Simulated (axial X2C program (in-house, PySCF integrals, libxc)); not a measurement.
# BhB: from the state search to constants

Aim: find the lowest determinant of BhB, scan the bond at several levels and fit the constants, once spin-free and once with spin–orbit coupling.

Program: an in-house X2C program for linear molecules on PySCF integrals. Level of theory: all-electron X2C, Bh dyall-cv3z, B dyall-v3z. These are calculated values, not measurements.

### 1 The job

The input, task.json:

```json
{"zs": [107, 5], "q": 0, "bas": ["dyall-cv3z", "dyall-v3z"], "levels": ["PBE0", "HF", "B3LYP", "PBE50", "r2SCAN"], "cc": true, "r0": 2.26, "thr": -2.0, "nmax": 140}
```

Keys: zs atomic numbers; q charge; bas basis sets; levels methods (HF also brings MP2); cc coupled cluster on or off; r0 starting distance in Å; thr threshold in hartree for freezing inner shells (an s shell follows its p shell); nmax most natural virtual spinors.

On the command line:

```sh
> python so2c.py task.json out
```

Spin-free means the one-electron spin-free X2C Hamiltonian; two-component (2c) means X2C with spin–orbit coupling and atomic mean-field two-electron Coulomb and Gaunt terms. Basis: Bh dyall-cv3z contracted to [14s16p12d9f4g], B dyall-v3z contracted to [7s6p2d1f]; Gaussian nuclei, density fitting. Masses: Bh 270.000 u, B 11.009 u.

Notation: σ, π±, δ± give the projection m of an orbital's angular momentum (0, ±1, ±2), α and β its spin, Λ and M_S the sums; ω is the projection of a spinor's total angular momentum and Ω the sum. Logs are in hartree.

The results follow Hamiltonian by Hamiltonian and level by level.

### 2 Which state to follow

PBE0 moves the distance from 2.260 Å to 1.922 Å and compares determinants there.

Spin-free determinants:

```csv
ΔE (eV),state,open shells
0.00,"M_S = 1, Λ = 0","beyond closed shells: δ+α, δ-α"
0.08,"M_S = 2, Λ = 0","beyond closed shells: 2 × σα, δ+α, δ-α"
0.28,"M_S = 1, Λ = 2","beyond closed shells: σα, δ+α"
0.30,"M_S = 0, Λ = 2","beyond closed shells: σα, δ+β"
0.37,"M_S = 2, Λ = 1","beyond closed shells: σα, π+α, π+β, π-α, δ+α, δ-α"
0.64,"M_S = 1, Λ = 1","beyond closed shells: σβ, π+α, π+β, π-α, δ+α, δ-α"
0.88,"M_S = 2, Λ = 0","beyond closed shells: π+α, π-α, δ+α, δ-α"
```

Two-component determinants:

```
ΔE (eV)  state                                           open shells
   0.00  Ω = 2                excess of +ω over −ω: ω = 1/2, ω = 3/2
   0.01  Ω = 1               excess of +ω over −ω: ω = -1/2, ω = 3/2
   0.39  Ω = 1               excess of +ω over −ω: ω = -3/2, ω = 5/2
   0.48  Ω = 3                excess of +ω over −ω: ω = 1/2, ω = 5/2
   0.54  Ω = 2  excess of +ω over −ω: 2 × ω = 1/2, ω = -3/2, ω = 5/2
   0.68  Ω = 0                                          closed shell
   0.74  Ω = 2               excess of +ω over −ω: ω = -1/2, ω = 5/2
```

### 3 PBE0, spin-free

State followed: M_S = 1, Λ = 0 (beyond closed shells: δ+α, δ-α). The scan is laid around 1.910 Å, a first estimate of the minimum, and this SCF restarts from the orbitals of the search.

The SCF at the reference distance of 1.910 Å:

```text
spin-free X2C-1e  PBE0
basis functions 263  fitting functions 1206  grid points 5079
iter        total energy     max residual
   1     -41588.377163802     1.49e+01
   2     -41589.488941308     1.63e-02
   3     -41589.473823230     4.21e-02
   4     -41589.493908919     1.09e-02
   5     -41589.495523764     5.58e-03
   6     -41589.495854122     7.37e-04
   7     -41589.495860715     1.64e-04
   8     -41589.495860914     1.32e-04
   9     -41589.495861099     3.52e-05
  10     -41589.495861192     1.86e-05
  11     -41589.495861221     7.21e-06
  12     -41589.495861225     2.19e-06
  13     -41589.495861225     4.73e-07
converged
one-electron -56388.71577360  Coulomb 15308.00106533  exact exchange -161.09588054  xc functional -495.91030270  nuclear repulsion 148.22503028
```

Along the bond, energies from the lowest point:

```csv
R (Å),E (eV),μ (D),HOMO (eV),LUMO (eV),iterations
1.662,1.1394,-2.76,-6.33,-3.23,17
1.738,0.4524,-2.73,-6.37,-3.22,15
1.795,0.1630,-2.68,-6.38,-3.20,16
1.853,0.0231,-2.62,-6.24,-3.19,16
1.910,0.0000,-2.56,-6.11,-3.18,13
1.977,0.0851,-2.48,-5.98,-3.17,15
2.044,0.2583,-2.41,-5.86,-3.19,16
2.130,0.5663,-2.33,-5.73,-3.31,17
2.235,1.0176,-2.24,-5.60,-3.46,17
2.388,1.7203,-2.14,-5.45,-3.67,17
2.598,2.6246,-2.00,-5.27,-3.89,18
2.865,3.5323,-1.84,-5.07,-4.01,16
```

Dipoles are positive if B is the positive end.

Outer orbitals at the reference distance:

| symmetry | occupied | ε (eV) | atomic character |
| --- | --- | --- | --- |
| σβ | yes | -11.88 | 50% B s, 22% Bh s, 18% Bh d |
| σα | yes | -11.23 | 36% B s, 34% Bh s, 15% Bh d |
| σα | yes | -7.75 | 50% Bh d, 33% Bh s, 7% B p |
| σβ | yes | -6.77 | 53% B p, 14% Bh s, 13% Bh p |
| π+α | yes | -6.67 | 78% Bh d, 18% B p, 3% B d |
| π-α | yes | -6.67 | 78% Bh d, 18% B p, 3% B d |
| δ+α | yes | -6.45 | 99% Bh d |
| δ-α | yes | -6.45 | 99% Bh d |
| π+β | yes | -6.11 | 56% Bh d, 38% B p |
| π-β | yes | -6.11 | 56% Bh d, 38% B p |
| σβ | no | -3.18 | 44% Bh d, 39% Bh s, 8% B p |
| σα | no | -3.02 | 36% Bh p, 22% B p, 19% B s |
| π+α | no | -1.52 | 69% Bh p, 24% B p, 6% Bh d |
| π-α | no | -1.52 | 69% Bh p, 24% B p, 6% Bh d |

PBE0 fields in the half plane through the axis: z from -2.4 to 4.2 Å across, distance from the axis 0.15 to 2.25 Å upwards; Bh lies at z = 0 and B at z = 1.910 Å; the ELF is damped to zero where the density is low.

log10 density (e/bohr³). Ten even steps from ' ' (-4.57 ) to '@' (2.14 ):
```
  ......::::::::::::::::::::::::........      
......::::::--------------::::::::::......    
....::::--------------------------::::::....  
..::::----==================--------::::::....
..::::--======++++++==============----::::....
..::----==++++******++++++++++======----::::..
::::----==++**######**++++++++++++====----::..
::::--====++**%%@@%%**++++++##**++====----::..
```

ELF. Ten even steps from '0' (0.00 ) to '9' (0.98 ):
```
00001111111111110000000
00012333222222322210000
00123444333345555542100
00234444434566777765310
01233444434578888887620
01123345544578788998741
00112354444376017999862
00111356664350983999872
```

Re = 1.894 Å, ωe = 870 cm⁻¹, ωexe = 4.11 cm⁻¹, Be = 0.4443 cm⁻¹, De = 2.69 eV, μ = -2.57 D. ⟨S²⟩ = 3.10 against 2.00 for a pure state, so this determinant mixes spins.

### 4 HF, spin-free

Output at 1.910 Å:

```text
spin-free X2C-1e  HF
basis functions 263  fitting functions 1206  grid points 5079
iter        total energy     max residual
   1     -41576.873200135     1.77e+00
   2     -41576.925382816     1.26e-02
   3     -41576.930094813     9.85e-03
   4     -41576.932984311     1.05e-02
   5     -41576.935211175     8.69e-03
   6     -41576.939256827     7.18e-03
   7     -41576.943247074     3.62e-03
   8     -41576.944756523     1.51e-03
   9     -41576.945047669     7.51e-04
  10     -41576.945098702     4.86e-04
  11     -41576.945112713     2.63e-04
  12     -41576.945116050     1.78e-04
  13     -41576.945117549     1.22e-04
  14     -41576.945118254     1.90e-05
  15     -41576.945118277     1.41e-05
  16     -41576.945118295     8.57e-06
  17     -41576.945118301     2.86e-06
  18     -41576.945118303     1.05e-06
converged
one-electron -56388.34801247  Coulomb 15307.81880672  exact exchange -644.64094283  xc functional 0.00000000  nuclear repulsion 148.22503028
```

No constants are quoted: the solution changes its character somewhere along the scan, so the fit is set aside.

### 5 B3LYP, spin-free

Output at 1.910 Å:

```text
spin-free X2C-1e  B3LYP
basis functions 263  fitting functions 1206  grid points 5079
iter        total energy     max residual
   1     -41590.037348377     2.44e-01
   2     -41590.039186409     5.00e-03
   3     -41590.038569296     8.38e-03
   4     -41590.039579747     3.81e-03
   5     -41590.039636597     3.72e-03
   6     -41590.039772063     7.13e-04
   7     -41590.039800573     3.93e-04
   8     -41590.039810226     1.52e-04
   9     -41590.039810700     8.75e-05
  10     -41590.039810837     1.93e-05
  11     -41590.039810859     5.37e-06
  12     -41590.039810860     2.63e-06
converged
one-electron -56387.52945113  Coulomb 15306.77608245  exact exchange -128.86471028  xc functional -528.64676218  nuclear repulsion 148.22503028
```

Re = 1.904 Å, ωe = 851 cm⁻¹, ωexe = 4.34 cm⁻¹, Be = 0.4395 cm⁻¹, De = 2.45 eV, μ = -2.22 D. ⟨S²⟩ = 2.98 against 2.00 for a pure state, so this determinant mixes spins.

### 6 PBE50, spin-free

Output at 1.910 Å:

```text
spin-free X2C-1e  PBE50
basis functions 263  fitting functions 1206  grid points 5079
iter        total energy     max residual
   1     -41587.651761911     5.94e-01
   2     -41587.657743901     5.92e-03
   3     -41587.657431165     8.39e-03
   4     -41587.658325613     3.06e-03
   5     -41587.658417623     2.77e-03
   6     -41587.658510250     1.26e-03
   7     -41587.658602419     8.27e-04
   8     -41587.658675272     2.64e-04
   9     -41587.658683018     9.42e-05
  10     -41587.658683905     5.55e-05
  11     -41587.658684186     2.25e-05
  12     -41587.658684241     1.61e-05
  13     -41587.658684249     4.39e-06
  14     -41587.658684250     1.36e-06
converged
one-electron -56390.56750870  Coulomb 15309.91238949  exact exchange -322.23904298  xc functional -332.98955234  nuclear repulsion 148.22503028
```

Re = 1.885 Å, ωe = 865 cm⁻¹, ωexe = 3.75 cm⁻¹, Be = 0.4483 cm⁻¹, De = 2.22 eV, μ = -2.99 D. ⟨S²⟩ = 3.24 against 2.00 for a pure state, so this determinant mixes spins.

### 7 r2SCAN, spin-free

Output at 1.910 Å:

```text
spin-free X2C-1e  r2SCAN
basis functions 263  fitting functions 1206  grid points 5079
iter        total energy     max residual
   1     -41589.013549037     5.93e-01
   2     -41589.018963460     4.67e-03
   3     -41589.014476311     1.98e-02
   4     -41589.016438130     1.69e-02
   5     -41589.019401662     1.05e-03
   6     -41589.019406823     1.00e-03
   7     -41589.019415353     8.34e-05
   8     -41589.019415557     6.91e-05
   9     -41589.019415619     1.19e-05
  10     -41589.019415623     6.57e-06
  11     -41589.019415624     4.12e-06
converged
one-electron -56387.79123178  Coulomb 15307.07685254  exact exchange 0.00000000  xc functional -656.53006667  nuclear repulsion 148.22503028
```

Re = 1.896 Å, ωe = 866 cm⁻¹, ωexe = 4 cm⁻¹, Be = 0.4435 cm⁻¹, De = 3.18 eV, μ = -2.39 D. ⟨S²⟩ = 3.12 against 2.00 for a pure state, so this determinant mixes spins.

### 8 MP2 and beyond, spin-free

Correlated methods: 24 electrons correlated (frozen shells, counted by type: Bh 6 s, 5 p, 3 d, 1 f; B 1 s), 318 virtual spinors in MP2, 140 natural virtuals in coupled cluster.

Output of the correlated part at 1.910 Å:

```text
correlated 24  virtual 318  natural virtual 140  E(MP2) -0.956025998  MP2 remainder -0.035991363
iter   CCSD correlation   residual
   1     -0.803741816   2.08e-01
   2     -0.833295462   1.05e-01
   3     -0.845310836   6.35e-02
   4     -0.846458495   3.47e-02
   5     -0.849063587   1.79e-02
   6     -0.849857755   6.32e-03
   7     -0.849747730   2.69e-03
   8     -0.849793947   1.19e-03
   9     -0.849744332   5.74e-04
  10     -0.849762956   2.02e-04
  11     -0.849756672   8.92e-05
  12     -0.849757790   3.44e-05
  13     -0.849758082   1.43e-05
  14     -0.849758207   6.61e-06
  15     -0.849758305   2.77e-06
  16     -0.849758452   1.24e-06
  17     -0.849758478   6.20e-07
  18     -0.849758525   3.15e-07
  19     -0.849758531   1.57e-07
(T) -0.023884132  T1 0.0734  D1 0.1905  max T2 0.056
```

T1 in the output is the amplitude norm over the root of the electron number; divide by √2 for the Lee–Taylor value.

MP2: No constants are quoted: the reference changes its character somewhere along the scan, so the fit is set aside.

CCSD: No constants are quoted: the reference changes its character somewhere along the scan, so the fit is set aside.

CCSD(T): No constants are quoted: the reference changes its character somewhere along the scan, so the fit is set aside.

### 9 A higher determinant, spin-free

State: M_S = 2, Λ = 0 (beyond closed shells: 2 × σα, δ+α, δ-α).

Output at the reference distance:

```text
spin-free X2C-1e  PBE0
basis functions 263  fitting functions 1206  grid points 5079
iter        total energy     max residual
   1     -41588.414942379     1.45e+01
   2     -41589.487220854     1.54e-02
   3     -41589.473987889     3.90e-02
   4     -41589.490985650     1.14e-02
   5     -41589.492868034     5.28e-03
   6     -41589.493168418     5.98e-04
   7     -41589.493173087     1.37e-04
   8     -41589.493173174     9.67e-05
   9     -41589.493173259     1.73e-05
  10     -41589.493173274     1.13e-05
  11     -41589.493173282     5.69e-06
  12     -41589.493173285     1.13e-06
  13     -41589.493173285     1.78e-07
converged
one-electron -56389.38220330  Coulomb 15308.67591850  exact exchange -161.09755157  xc functional -495.91436720  nuclear repulsion 148.22503028
```

| R (Å) | E above the lowest PBE0 point (eV) |
| --- | --- |
| 1.662 | 1.077 |
| 1.738 | 0.414 |
| 1.795 | 0.156 |
| 1.853 | 0.053 |
| 1.910 | 0.073 |
| 1.977 | 0.212 |
| 2.044 | 0.440 |
| 2.130 | 0.816 |
| 2.235 | 1.340 |

Re = 1.870 Å, ωe = 937 cm⁻¹, ωexe = 4.33 cm⁻¹, Be = 0.4556 cm⁻¹, μ = -2.93 D. Te = 0.05 eV.

State: M_S = 1, Λ = 2 (beyond closed shells: σα, δ+α).

Output at the reference distance:

```text
spin-free X2C-1e  PBE0
basis functions 263  fitting functions 1206  grid points 5079
iter        total energy     max residual
   1     -41588.305349132     1.51e+01
   2     -41589.477910958     1.77e-02
   3     -41589.448629897     5.78e-02
   4     -41589.482013739     1.52e-02
   5     -41589.485654088     4.58e-03
   6     -41589.485896827     4.94e-04
   7     -41589.485901139     6.43e-05
   8     -41589.485901182     6.07e-05
   9     -41589.485901227     2.55e-05
  10     -41589.485901242     9.59e-06
  11     -41589.485901248     4.17e-06
  12     -41589.485901250     1.85e-06
converged
one-electron -56385.48267832  Coulomb 15304.65655631  exact exchange -161.05910678  xc functional -495.82570275  nuclear repulsion 148.22503028
```

```csv
R (Å),E above the lowest PBE0 point (eV)
1.662,1.261
1.738,0.621
1.795,0.368
1.853,0.263
1.910,0.271
1.977,0.385
2.044,0.577
2.130,0.896
2.235,1.346
```

Re = 1.876 Å, ωe = 884 cm⁻¹, ωexe = 4.95 cm⁻¹, Be = 0.4528 cm⁻¹, μ = -2.10 D. Te = 0.26 eV.

### 10 The spin-free curves together

Energy (eV) of the followed determinant, spin-free, from each level's lowest point:

```csv
R (Å),PBE0,HF (jumps),MP2 (its reference jumps),CCSD (its reference jumps),CCSD(T) (its reference jumps),B3LYP,PBE50,r2SCAN
1.662,1.139,1.716,0.491,n/a,n/a,1.212,1.044,1.152
1.738,0.452,0.900,0.090,0.381,0.369,0.504,0.394,0.461
1.795,0.163,0.490,0.000,0.121,0.111,0.198,0.128,0.168
1.853,0.023,0.220,0.022,0.005,0.000,0.040,0.008,0.026
1.910,0.000,0.064,0.122,0.000,0.001,0.000,0.000,0.000
1.977,0.085,0.000,0.312,0.102,0.110,0.066,0.097,0.082
2.044,0.258,0.037,0.562,0.285,0.300,0.220,0.277,0.252
2.130,0.566,0.195,0.944,0.602,0.623,0.502,0.592,0.557
2.235,1.018,0.498,1.473,n/a,n/a,0.919,1.053,1.006
2.388,1.720,1.018,2.199,n/a,n/a,1.560,1.781,1.709
2.598,2.625,1.598,3.262,n/a,n/a,2.365,2.734,2.629
2.865,3.532,2.115,4.100,n/a,n/a,3.161,3.692,3.573
```

### 11 PBE0, 2c

State followed: Ω = 2 (excess of +ω over −ω: ω = 1/2, ω = 3/2). The scan is laid around 1.910 Å, a first estimate of the minimum, and this SCF restarts from the orbitals of the search.

The SCF at the reference distance of 1.910 Å:

```text
two-component X2C + atomic mean field  PBE0
basis functions 263  fitting functions 1206  grid points 5079
iter        total energy     max residual
   1     -41734.747746810     1.55e+01
   2     -41736.042965814     1.96e-02
   3     -41736.016518525     5.66e-02
   4     -41736.047262023     1.39e-02
   5     -41736.050352691     4.70e-03
   6     -41736.050603417     5.58e-04
   7     -41736.050608323     1.27e-04
   8     -41736.050608770     8.39e-05
   9     -41736.050609021     5.79e-05
  10     -41736.050609352     2.49e-05
  11     -41736.050609448     5.99e-06
  12     -41736.050609453     1.61e-06
  13     -41736.050609454     5.75e-07
converged
one-electron -56497.97210738  Coulomb 15326.02516943  exact exchange -161.56854717  xc functional -498.00813665  nuclear repulsion 148.22503028  atomic mean-field constant -52.75201797
```

Along the bond, energies from the lowest point:

| R (Å) | E (eV) | μ (D) | HOMO (eV) | LUMO (eV) | iterations |
| --- | --- | --- | --- | --- | --- |
| 1.662 | 1.1124 | -2.12 | -6.42 | -3.27 | 15 |
| 1.738 | 0.4467 | -2.12 | -6.33 | -3.26 | 15 |
| 1.795 | 0.1689 | -2.08 | -6.26 | -3.26 | 16 |
| 1.853 | 0.0318 | -2.02 | -6.21 | -3.27 | 16 |
| 1.910 | 0.0000 | -1.95 | -6.16 | -3.28 | 13 |
| 1.977 | 0.0585 | -1.86 | -6.08 | -3.34 | 17 |
| 2.044 | 0.1870 | -1.78 | -6.00 | -3.38 | 18 |
| 2.130 | 0.4146 | -1.70 | -5.90 | -3.41 | 17 |
| 2.235 | 0.7435 | -1.64 | -5.76 | -3.41 | 17 |
| 2.388 | 1.2548 | -1.53 | -5.55 | -3.34 | 19 |
| 2.598 | 1.9264 | -1.34 | -5.28 | -3.23 | 19 |
| 2.865 | 2.6377 | -1.19 | -5.01 | -3.08 | 18 |

Dipoles are positive if B is the positive end.

Outer spinors at the reference distance:

```tsv
ω	occupied	ε (eV)	atomic character	λ mixture
1/2	yes	-12.42	46% B s, 22% Bh s, 20% Bh d	99% σ, 1% π
-1/2	yes	-11.39	39% B s, 29% Bh s, 17% Bh d	99% σ, 1% π
-1/2	yes	-7.54	54% Bh d, 23% Bh s, 16% B p	57% σ, 43% π
1/2	yes	-7.41	68% Bh d, 15% B p, 10% Bh s	62% π, 38% σ
1/2	yes	-7.24	47% B p, 22% Bh s, 14% Bh p	100% σ
3/2	yes	-7.19	87% Bh d, 11% B p	60% δ, 40% π
-3/2	yes	-6.81	84% Bh d, 13% B p, 2% B d	68% π, 32% δ
-1/2	yes	-6.63	50% Bh d, 22% B p, 15% Bh s	54% π, 46% σ
3/2	yes	-6.16	71% Bh d, 25% B p	61% π, 39% δ
1/2	yes	-6.16	62% Bh d, 17% B p, 15% Bh s	62% σ, 38% π
-1/2	no	-3.28	35% Bh p, 24% B p, 24% Bh d	85% σ, 15% π
-3/2	no	-3.28	83% Bh d, 14% B p	66% δ, 34% π
-5/2	no	-2.75	98% Bh d	100% δ
1/2	no	-2.52	62% Bh p, 23% B p, 11% Bh d	73% π, 27% σ
```

PBE0 fields in the half plane through the axis: z from -2.4 to 4.2 Å across, distance from the axis 0.15 to 2.25 Å upwards; Bh lies at z = 0 and B at z = 1.910 Å; the ELF is damped to zero where the density is low.

log10 density (e/bohr³). Ten even steps from ' ' (-4.58 ) to '@' (2.14 ):
```
  ......::::::::::::::::::::::::........      
......::::----------------::::::::::......    
....::::--------------------------::::::....  
..::::----==================----------::::....
..::::--======++++++==============------::....
..::----==++++******++++++++++======----::::..
::::----==++**######**++++++++++++====----::..
::::--====++**%%@@%%**++++++##**++====----::..
```

ELF. Ten even steps from '0' (0.00 ) to '9' (0.98 ):
```
00012222211000000000000
00123443322111222210000
00134444332233444543100
01234444333456667776310
01123333333467788888630
00122344443478779999851
00112354544476018999972
00012456664361983999973
```

Re = 1.902 Å, ωe = 792 cm⁻¹, ωexe = 6.18 cm⁻¹, Be = 0.4405 cm⁻¹, De = 2.90 eV, μ = -1.96 D.

### 12 HF, 2c

The SCF at the reference distance of 1.910 Å:

```text
two-component X2C + atomic mean field  HF
basis functions 263  fitting functions 1206  grid points 5079
iter        total energy     max residual
   1     -41722.748114299     1.80e+00
   2     -41722.800331397     1.47e-02
   3     -41722.803712520     7.29e-03
   4     -41722.805508221     7.78e-03
   5     -41722.806671916     7.18e-03
   6     -41722.808859593     7.05e-03
   7     -41722.810484981     6.25e-03
   8     -41722.813594191     5.04e-03
   9     -41722.815758333     3.19e-03
  10     -41722.816732815     2.50e-03
  11     -41722.817436540     1.83e-03
  12     -41722.817797947     2.67e-03
  13     -41722.817280842     2.67e-03
  14     -41722.815511907     2.37e-03
  15     -41722.815569794     1.24e-03
  16     -41722.815211374     9.99e-04
  17     -41722.815163364     8.61e-04
  18     -41722.815179715     6.67e-04
  19     -41722.815222857     4.02e-04
  20     -41722.815247273     3.85e-04
  21     -41722.815251271     3.01e-04
  22     -41722.815259246     1.60e-04
  23     -41722.815261365     1.31e-04
  24     -41722.815261265     1.15e-04
  25     -41722.815261486     1.02e-04
  26     -41722.815262228     7.19e-05
  27     -41722.815262616     4.82e-05
  28     -41722.815262853     2.95e-05
  29     -41722.815263005     1.65e-05
  30     -41722.815263062     1.27e-05
  31     -41722.815263048     1.16e-05
  32     -41722.815263016     9.70e-06
  33     -41722.815262976     9.37e-06
  34     -41722.815262953     8.09e-06
  35     -41722.815262930     7.55e-06
  36     -41722.815262902     7.48e-06
  37     -41722.815262870     6.92e-06
  38     -41722.815262849     6.05e-06
  39     -41722.815262838     4.54e-06
  40     -41722.815262835     1.86e-06
  41     -41722.815262834     2.02e-06
converged
one-electron -56496.24652864  Coulomb 15324.41266093  exact exchange -646.45440744  xc functional 0.00000000  nuclear repulsion 148.22503028  atomic mean-field constant -52.75201797
```

On the way the iterations pass 0.069 eV below the final energy, so this may not be the lowest solution of its occupation.

No constants are quoted: the solution changes its character somewhere along the scan, so the fit is set aside.

### 13 B3LYP, 2c

The SCF at the reference distance of 1.910 Å:

```text
two-component X2C + atomic mean field  B3LYP
basis functions 263  fitting functions 1206  grid points 5079
iter        total energy     max residual
   1     -41736.697423898     2.33e-01
   2     -41736.698658366     5.82e-03
   3     -41736.696798278     1.44e-02
   4     -41736.698849560     3.98e-03
   5     -41736.699045575     2.17e-03
   6     -41736.699096227     3.74e-04
   7     -41736.699107470     4.10e-04
   8     -41736.699116348     2.58e-04
   9     -41736.699117492     4.96e-05
  10     -41736.699117544     7.94e-06
  11     -41736.699117554     7.87e-06
  12     -41736.699117556     1.69e-06
  13     -41736.699117557     1.30e-06
converged
one-electron -56496.99425573  Coulomb 15325.02424642  exact exchange -129.24720424  xc functional -530.95491633  nuclear repulsion 148.22503028  atomic mean-field constant -52.75201797
```

Re = 1.923 Å, ωe = 738 cm⁻¹, ωexe = 5.54 cm⁻¹, Be = 0.4308 cm⁻¹, De = 2.89 eV, μ = -1.83 D.

### 14 PBE50, 2c

Output at 1.910 Å:

```text
two-component X2C + atomic mean field  PBE50
basis functions 263  fitting functions 1206  grid points 5079
iter        total energy     max residual
   1     -41733.977529399     6.03e-01
   2     -41733.983563374     6.95e-03
   3     -41733.983011274     9.54e-03
   4     -41733.984056294     2.81e-03
   5     -41733.984149713     2.26e-03
   6     -41733.984217029     8.74e-04
   7     -41733.984273222     6.23e-04
   8     -41733.984324115     3.74e-04
   9     -41733.984347421     1.65e-04
  10     -41733.984351866     1.17e-04
  11     -41733.984354311     4.16e-05
  12     -41733.984354808     1.78e-05
  13     -41733.984354965     1.16e-05
  14     -41733.984355006     1.53e-05
  15     -41733.984355021     7.58e-06
  16     -41733.984355035     5.94e-06
  17     -41733.984355040     4.27e-06
  18     -41733.984355042     2.82e-06
  19     -41733.984355043     1.39e-06
converged
one-electron -56499.52970798  Coulomb 15327.62300817  exact exchange -323.17396927  xc functional -334.37669829  nuclear repulsion 148.22503028  atomic mean-field constant -52.75201797
```

Re = 1.895 Å, ωe = 782 cm⁻¹, ωexe = 5.74 cm⁻¹, Be = 0.444 cm⁻¹, De = 2.37 eV, μ = -2.09 D.

(Continued in part 2 of 2.)

Cost: 19 timed runs behind this (inputs of 2 atoms) needed 7.7 s to 8.9 min of wall time each (median 17 s), on 2 threads of Arm Neoverse V2. The hosts were shared with other jobs, which can slow a run.
